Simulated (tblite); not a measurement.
# C3H6BN (SMILES CC#CBN) at GFN1-xTB

What is the solvation energy at fixed shape (GBSA, benzene) of C3H6BN at GFN1-xTB? The job is set up through a Python script.

The results are computed with tblite 0.8.0.

7 further runs of the same task are left out: 1 that didn't finish, 6 set aside as unsound or not needed.

## 1. Starting point

C3H6BN has 11 atoms, charge 0, and is taken as a singlet. SMILES: `CC#CBN`. The shape is that of a GFN2-xTB optimisation.

Bond lengths: C1–C2 1.448 Å, C2–C3 1.206 Å, C3–B4 1.516 Å, B4–N5 1.386 Å, C1–H6 1.090 Å, C1–H7 1.090 Å, C1–H8 1.091 Å, B4–H9 1.174 Å, N5–H10 1.006 Å, N5–H11 1.006 Å. Some angles: C1–C2–C3 179.8°, C2–C3–B4 179.6°, C3–B4–N5 119.3°, C2–C1–H6 109.9°, C2–C1–H7 110.3°, C2–C1–H8 110.2°, C3–B4–H9 121.2°, N5–B4–H9 119.5°, B4–N5–H10 123.8°, B4–N5–H11 123.3°.

## 2. Energy and gradient at GFN1-xTB

xtb_job.py reads:

```python
import json
import numpy as np
from tblite.interface import Calculator
from tblite.interface import symbols_to_numbers

geometry = """
C     -0.137710    -2.031010     1.414810
C      0.033800    -0.768140     0.727390
C      0.178700     0.285570     0.159210
B      0.366340     1.614410    -0.546280
N     -0.137420     1.780080    -1.826610
H     -1.138170    -2.085480     1.845230
H      0.595120    -2.127050     2.216440
H     -0.010950    -2.859990     0.717550
H      0.930760     2.504320    -0.027940
H     -0.050730     2.630650    -2.355910
H     -0.629750     1.056640    -2.323890
"""
lines = [l.split() for l in geometry.strip().splitlines()]
symbols = [l[0] for l in lines]
numbers = np.array(symbols_to_numbers(symbols))
positions = np.array([l[1:4] for l in lines], float) / 0.52917721

calculator = Calculator("GFN1-xTB", numbers, positions, charge=0, uhf=0)
calculator.set("verbosity", 0)
result = calculator.singlepoint()

print(f"Total energy: {result.get('energy') * 27.211386:.8f} eV")
eps = np.atleast_2d(result.get("orbital-energies")) * 27.211386
occ = np.atleast_2d(result.get("orbital-occupations"))
filled = occ.sum(axis=0) if eps.shape[0] == 1 else occ[0]
homo = np.nonzero(filled > 0.5)[0].max()
print(f"HOMO {eps[0, homo]:.4f} eV")
if homo + 1 < eps.shape[1]:
    print(f"LUMO {eps[0, homo + 1]:.4f} eV, gap {eps[0, homo + 1] - eps[0, homo]:.4f} eV")
mu = result.get("dipole") * 2.541746
print(f"Dipole moment: {np.linalg.norm(mu):.4f} D, components " + " ".join(f"{c:.4f}" for c in mu))
q = result.get("charges")
g = result.get("gradient")
print("atom     charge      dE/dx        dE/dy        dE/dz   (Eh/bohr)")
for i, s in enumerate(symbols):
    print(f"{s:<2}{i + 1:<3} {q[i]:9.4f} {g[i, 0]:12.7f} {g[i, 1]:12.7f} {g[i, 2]:12.7f}")
print(f"gradient norm {np.linalg.norm(g):.6f} Eh/bohr")
out = {k: np.asarray(result.get(k)).tolist() for k in ("energy", "gradient", "charges", "dipole", "orbital-energies", "orbital-occupations")}
out.update(symbols=symbols, positions=(positions * 0.529177210903).tolist())
json.dump(out, open("results.json", "w"))
```

The run is started by

```bash
python xtb_job.py
```

Standard output:

```text
Total energy: -385.32722536 eV
HOMO -11.3875 eV
LUMO -6.5723 eV, gap 4.8153 eV
Dipole moment: 1.9899 D, components -0.9682 -0.6048 -1.6299
atom     charge      dE/dx        dE/dy        dE/dz   (Eh/bohr)
C 1     -0.0629    0.0001450    0.0023203   -0.0012730
C 2     -0.0237   -0.0002211   -0.0014120    0.0006017
C 3     -0.1574   -0.0002048   -0.0035927    0.0025220
B 4      0.2491    0.0001105    0.0043888   -0.0034190
N 5     -0.4446    0.0043238   -0.0006273    0.0103211
H 6      0.0427    0.0008923    0.0007697   -0.0006980
H 7      0.0409   -0.0004782    0.0009674   -0.0011418
H 8      0.0401    0.0000526    0.0013101    0.0000700
H 9     -0.0965   -0.0029148   -0.0044835   -0.0027939
H 10     0.2058   -0.0006838    0.0009486   -0.0023889
H 11     0.2066   -0.0010215   -0.0005894   -0.0018002
gradient norm 0.015476 Eh/bohr
```

Run time: 0.12 s. Hardware: 1 thread of Intel Xeon 6975P-C (Granite Rapids), shared host.

## 3. Energy and forces at GFN1-xTB (GBSA benzene)

script.py reads:

```python
"""GFN1-xTB energy and gradient"""
import json
import numpy as np
from tblite.interface import Calculator

symbols = ["C", "C", "C", "B", "N", "H", "H", "H", "H", "H", "H"]
numbers = np.array([6, 6, 6, 5, 7, 1, 1, 1, 1, 1, 1])
positions = np.array([  # bohr
    [-0.260234, -3.838053, 2.673603],
    [0.063873, -1.451574, 1.374568],
    [0.337694, 0.539649, 0.300863],
    [0.692282, 3.050793, -1.032320],
    [-0.259686, 3.363864, -3.451793],
    [-2.150830, -3.940986, 3.486979],
    [1.124614, -4.019542, 4.188465],
    [-0.020693, -5.404598, 1.355973],
    [1.758881, 4.732479, -0.052799],
    [-0.095866, 4.971208, -4.452025],
    [-1.190055, 1.996760, -4.391516],
])

xtb = Calculator("GFN1-xTB", numbers, positions, charge=0, uhf=0)
xtb.add("gbsa-solvation", "benzene")
res = xtb.singlepoint()

print(f"E(total): {res.get('energy') * 27.211386:.8f} eV")
eps = np.atleast_2d(res.get("orbital-energies")) * 27.211386
occ = np.atleast_2d(res.get("orbital-occupations"))
filled = occ.sum(axis=0) if eps.shape[0] == 1 else occ[0]
homo = np.nonzero(filled > 0.5)[0].max()
print(f"HOMO {eps[0, homo]:.4f} eV")
if homo + 1 < eps.shape[1]:
    print(f"LUMO {eps[0, homo + 1]:.4f} eV, gap {eps[0, homo + 1] - eps[0, homo]:.4f} eV")
mu = res.get("dipole") * 2.541746
print(f"Dipole moment: {np.linalg.norm(mu):.4f} D, components " + " ".join(f"{c:.4f}" for c in mu))
q = res.get("charges")
g = res.get("gradient")
print("atom     charge      dE/dx        dE/dy        dE/dz   (Eh/bohr)")
for i, s in enumerate(symbols):
    print(f"{s:<2}{i + 1:<3} {q[i]:9.4f} {g[i, 0]:12.7f} {g[i, 1]:12.7f} {g[i, 2]:12.7f}")
print(f"gradient norm {np.linalg.norm(g):.6f} Eh/bohr")
out = {k: np.asarray(res.get(k)).tolist() for k in ("energy", "gradient", "charges", "dipole", "orbital-energies", "orbital-occupations")}
out.update(symbols=symbols, positions=(positions * 0.529177210903).tolist())
json.dump(out, open("results.json", "w"))
```

The run is started by

```bash
python script.py
```

Standard output:

```text
------------------------------------------------------------
  cycle        total energy    energy error   density error
------------------------------------------------------------
      1     -14.14683377236  -1.4414467E+01   6.5513617E-01
      2     -14.16913026996  -2.2296498E-02   3.8031662E-01
      3     -14.16857429948   5.5597048E-04   6.8722695E-02
      4     -14.17089572225  -2.3214228E-03   1.4615679E-02
      5     -14.17103877647  -1.4305423E-04   2.7547789E-03
      6     -14.17104381062  -5.0341443E-06   1.0764889E-03
      7     -14.17104534935  -1.5387293E-06   9.9492752E-05
      8     -14.17104535923  -9.8796349E-09   3.3296215E-05
      9     -14.17104535938  -1.4893153E-10   1.8915588E-05
------------------------------------------------------------

 total:                                   0.003 sec
E(total): -385.61378530 eV
HOMO -11.6231 eV
LUMO -6.8190 eV, gap 4.8041 eV
Dipole moment: 2.0719 D, components -1.0310 -0.7852 -1.6166
atom     charge      dE/dx        dE/dy        dE/dz   (Eh/bohr)
C 1     -0.0639    0.0000430    0.0021188   -0.0011253
C 2     -0.0210    0.0000123    0.0000144   -0.0002235
C 3     -0.1721   -0.0004914   -0.0041517    0.0024297
B 4      0.2416    0.0005687    0.0046933   -0.0026575
N 5     -0.4555    0.0038978   -0.0007207    0.0094028
H 6      0.0483    0.0008712    0.0008166   -0.0006666
H 7      0.0454   -0.0004453    0.0010068   -0.0011696
H 8      0.0462    0.0001035    0.0012536    0.0000211
H 9     -0.1012   -0.0033669   -0.0051489   -0.0031833
H 10     0.2168   -0.0000031    0.0020874   -0.0018156
H 11     0.2152   -0.0011898   -0.0019695   -0.0010122
gradient norm 0.015189 Eh/bohr
```

Wall time 0.1 s (1 thread of Intel Xeon 6975P-C (Granite Rapids), shared host).

## 4. Results

Level: GFN1-xTB.

| quantity | value |
| --- | --- |
| gas phase: total energy | -14.16051 Eh |
| gas phase: dipole moment | 1.99 D |
| gas phase: HOMO energy | -11.39 eV |
| gas phase: LUMO energy | -6.57 eV |
| gas phase: HOMO–LUMO gap | 4.82 eV |
| gas phase: largest force on an atom | 0.576 eV/Å |
| GBSA, benzene: total energy | -14.17105 Eh |
| GBSA, benzene: dipole moment | 2.07 D |
| GBSA, benzene: HOMO energy | -11.62 eV |
| GBSA, benzene: LUMO energy | -6.82 eV |
| GBSA, benzene: HOMO–LUMO gap | 4.80 eV |
| GBSA, benzene: largest force on an atom | 0.525 eV/Å |
| energy change from gas to solvent at fixed shape | -0.287 eV |

What this shows: The solvent model (GBSA, benzene) lowers the energy by 0.29 eV (−6.6 kcal/mol) at the same shape. The largest force (GBSA, benzene) is 0.52 eV/Å: the shape isn't a stationary point for this species at this level. The largest force (gas phase) is 0.58 eV/Å: the shape isn't a stationary point for this species at this level.
